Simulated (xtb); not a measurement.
# One shape, several levels: C2H7InO (SMILES C[O][InH][CH3])

Aim: a comparison of 3 runs (GFN-FF, GFN0-xTB, GFN1-xTB) of C2H7InO. 

The calculation is run with xtb 6.7.1.

1 further run of the same task is left out (set aside as unsound or not needed).

## (1) The structure to begin with

C2H7InO: 11 atoms, total charge 0, spin state singlet. SMILES: `C[O][InH][CH3]`. Geometry: a GFN2-xTB relaxation, a rough one for these elements and not checked as a minimum. This is one conformer, not always the lowest.

Bond lengths: C1–O2 1.399 Å, O2–In3 1.976 Å, In3–C4 2.230 Å, C1–H5 1.101 Å, C1–H6 1.095 Å, C1–H7 1.096 Å, In3–H8 1.714 Å, C4–H9 1.085 Å, C4–H10 1.089 Å, C4–H11 1.089 Å. Some angles: C1–O2–In3 130.0°, O2–In3–C4 115.9°, O2–C1–H5 112.8°, O2–C1–H6 109.3°, O2–C1–H7 110.0°, O2–In3–H8 102.8°, C4–In3–H8 141.3°, In3–C4–H9 112.2°, In3–C4–H10 106.7°, In3–C4–H11 107.0°.

## (2) Energy and gradient at GFN-FF (run 1)

mol.xyz reads:

```xyz
11
start
C     -0.591730     1.873050     0.398090
O     -0.257080     1.316940    -0.840750
In     0.328910    -0.514990    -1.293050
C      0.495900    -1.934840     0.417940
H     -0.353710     1.207640     1.241810
H     -0.037670     2.807630     0.536610
H     -1.664580     2.096660     0.431850
H      0.537690    -0.438850    -2.992180
H      0.870790    -2.904760     0.109930
H      1.170390    -1.477420     1.140020
H     -0.498910    -2.031050     0.849730
```

Command:

```console
$ xtb --grad --gff -- mol.xyz > out.txt
```

What it wrote:

```text
* xtb version 6.7.1
[...]
         ::                     SUMMARY                     ::
         :::::::::::::::::::::::::::::::::::::::::::::::::::::
         :: total energy              -1.374480289264 Eh    ::
         :: gradient norm              0.032967015672 Eh/a0 ::
         ::.................................................::
         :: bond energy               -1.378299063285 Eh    ::
         :: angle energy               0.002601326330 Eh    ::
         :: torsion energy             0.000619446721 Eh    ::
         :: repulsion energy           0.054218727284 Eh    ::
         :: electrostat energy        -0.049645715178 Eh    ::
         :: dispersion energy         -0.003833242094 Eh    ::
         :: HB energy                  0.000000000000 Eh    ::
         :: XB energy                  0.000000000000 Eh    ::
         :: bonded atm energy         -0.000141769043 Eh    ::
         :: external energy            0.000000000000 Eh    ::
         :: add. restraining           0.000000000000 Eh    ::
         :: total charge              -0.000000000000 e     ::
[...]
molecular dipole:
                 x           y           z       tot (Debye)
 q only:        0.102      -0.560       0.401       1.771
           -------------------------------------------------
          | TOTAL ENERGY               -1.374480289264 Eh   |
          | GRADIENT NORM               0.032967015672 Eh/α |
           -------------------------------------------------
########################################################################
[WARNING] Runtime exception occurred
-1- gfnff_setup: Could not read topology file.
########################################################################
[...]
```

Standard error:

```text
normal termination of xtb
```

It took 0.026 s on 1 thread of Intel Xeon Platinum 8559C (Emerald Rapids), shared host.

## (3) Energy and gradient at GFN0-xTB (run 2)

geom.xyz reads:

```xyz
11
start
C     -0.591730     1.873050     0.398090
O     -0.257080     1.316940    -0.840750
In     0.328910    -0.514990    -1.293050
C      0.495900    -1.934840     0.417940
H     -0.353710     1.207640     1.241810
H     -0.037670     2.807630     0.536610
H     -1.664580     2.096660     0.431850
H      0.537690    -0.438850    -2.992180
H      0.870790    -2.904760     0.109930
H      1.170390    -1.477420     1.140020
H     -0.498910    -2.031050     0.849730
```

Command:

```console
$ xtb geom.xyz -c 0 --gfn 0 --grad > run.log 2> xtb.err
```

What it wrote, shortened:

```text
* xtb version 6.7.1
[...]
          :  # basis functions                  36          :
[...]
          :  # electrons                        24          :
[...]
 Zeroth order Hamiltonian       ...        0 min,  0.000 sec ( 10.258%)
[...]
         ::                     SUMMARY                     ::
         :::::::::::::::::::::::::::::::::::::::::::::::::::::
         :: total energy             -12.633955492732 Eh    ::
         :: gradient norm              0.019800505221 Eh/a0 ::
         :: HOMO-LUMO gap              3.261195318857 eV    ::
         ::.................................................::
         :: H0 energy                -12.687781915835 Eh    ::
         :: repulsion energy           0.128246387711 Eh    ::
         :: electrostat energy        -0.059929764176 Eh    ::
         :: -> Gsolv                   0.000000000000 Eh    ::
         ::    -> Gsasa                0.000000000000 Eh    ::
         ::    -> Gshift               0.000000000000 Eh    ::
         :: dispersion energy         -0.002152155199 Eh    ::
         :: short-range corr.         -0.012338045233 Eh    ::
         :: add. restraining           0.000000000000 Eh    ::
         :: total charge              -0.000000000000 e     ::
         :::::::::::::::::::::::::::::::::::::::::::::::::::::
[...]
        12        2.0000           -0.4135301             -11.2527 (HOMO)
        13                         -0.2936834              -7.9915 (LUMO)
[...]
          | TOTAL ENERGY              -12.633955492732 Eh   |
          | GRADIENT NORM               0.019800505221 Eh/α |
          | HOMO-LUMO GAP               3.261195318857 eV   |
           -------------------------------------------------
[...]
```

Standard error:

```text
normal termination of xtb
```

Run time: 0.031 s. Hardware: 1 thread of Intel Xeon Platinum 8559C (Emerald Rapids), shared host.

## (4) Energy and gradient at GFN1-xTB (run 3)

.CHRG reads:

```
0
```

.UHF reads:

```
0
```

geom.xyz reads:

```xyz
11

C     -0.59173000     1.87305000     0.39809000
O     -0.25708000     1.31694000    -0.84075000
In     0.32891000    -0.51499000    -1.29305000
C      0.49590000    -1.93484000     0.41794000
H     -0.35371000     1.20764000     1.24181000
H     -0.03767000     2.80763000     0.53661000
H     -1.66458000     2.09666000     0.43185000
H      0.53769000    -0.43885000    -2.99218000
H      0.87079000    -2.90476000     0.10993000
H      1.17039000    -1.47742000     1.14002000
H     -0.49891000    -2.03105000     0.84973000
```

Command:

```console
$ xtb --json --grad --gfn 1 -P 1 -- geom.xyz > geom.out
```

What it wrote:

```text
* xtb version 6.7.1
[...]
          :  # basis functions                  36          :
[...]
          :  # electrons                        24          :
[...]
          :  Hamiltonian                  GFN1-xTB          :
[...]
          :  net charge                          0          :
          :  unpaired electrons                  0          :
[...]
   *** convergence criteria satisfied after 9 iterations ***
[...]
         ::                     SUMMARY                     ::
         :::::::::::::::::::::::::::::::::::::::::::::::::::::
         :: total energy             -14.201907434864 Eh    ::
         :: gradient norm              0.024479561194 Eh/a0 ::
         :: HOMO-LUMO gap              5.302529484039 eV    ::
         ::.................................................::
         :: SCC energy               -14.320080260151 Eh    ::
         :: -> electrostatic           0.060582113249 Eh    ::
         :: repulsion energy           0.120946648929 Eh    ::
         :: dispersion energy         -0.002773823643 Eh    ::
         :: halogen bond corr.         0.000000000000 Eh    ::
         :: add. restraining           0.000000000000 Eh    ::
         :: total charge               0.000000000000 e     ::
         :::::::::::::::::::::::::::::::::::::::::::::::::::::
[...]
        12        2.0000           -0.3977567             -10.8235 (HOMO)
        13                         -0.2028923              -5.5210 (LUMO)
[...]
     #   Z sym  total        # sym  WBO       # sym  WBO       # sym  WBO
 ---------------------------------------------------------------------------
     1   6 C    3.950 --     2 O    0.990     6 H    0.983     7 H    0.982
                             5 H    0.976
     2   8 O    2.038 --     1 C    0.990     3 In   0.793     4 C    0.110
     3  49 In   2.294 --     2 O    0.793     4 C    0.713     8 H    0.699
     4   6 C    3.979 --     9 H    0.983    10 H    0.975    11 H    0.974
                             3 In   0.713     8 H    0.217     2 O    0.110
     5   1 H    1.009 --     1 C    0.976
     6   1 H    1.021 --     1 C    0.983
     7   1 H    1.019 --     1 C    0.982
     8   1 H    1.009 --     3 In   0.699     4 C    0.217
     9   1 H    1.004 --     4 C    0.983
    10   1 H    1.003 --     4 C    0.975
    11   1 H    1.003 --     4 C    0.974
[...]
          | TOTAL ENERGY              -14.201907434864 Eh   |
          | GRADIENT NORM               0.024479561194 Eh/α |
          | HOMO-LUMO GAP               5.302529484039 eV   |
           -------------------------------------------------
[...]
```

Standard error:

```text
normal termination of xtb
```

Wall time 0.035 s (1 thread of Intel Xeon Platinum 8559C (Emerald Rapids), shared host).

## (5) All runs side by side

```
run     level  energy (Eh)  dipole moment (D)  dispersion energy (kJ/mol)  largest force (eV/Å)  wall time
  1    GFN-FF    -1.374480               1.77                      -10.06                 1.011    0.026 s
  2  GFN0-xTB   -12.633955               4.42                       -5.65                 0.626    0.031 s
  3  GFN1-xTB   -14.201907               3.05                       -7.28                 0.841    0.035 s
```

## (6) Outcome

```
                       quantity         value
            run 3: total energy  -14.20191 Eh
           run 3: dipole moment        3.05 D
             run 3: HOMO energy     -10.82 eV
             run 3: LUMO energy      -5.52 eV
           run 3: HOMO–LUMO gap       5.30 eV
       run 3: dispersion energy  -7.28 kJ/mol
run 3: largest force on an atom    0.841 eV/Å
```

In words: The dipole moment (its size) runs from 1.77 D (GFN-FF) to 4.42 D (GFN0-xTB). Force-field and semi-empirical energies have zeros of their own, so their totals don't compare. All runs together took 0.092 s, the longest 0.035 s.
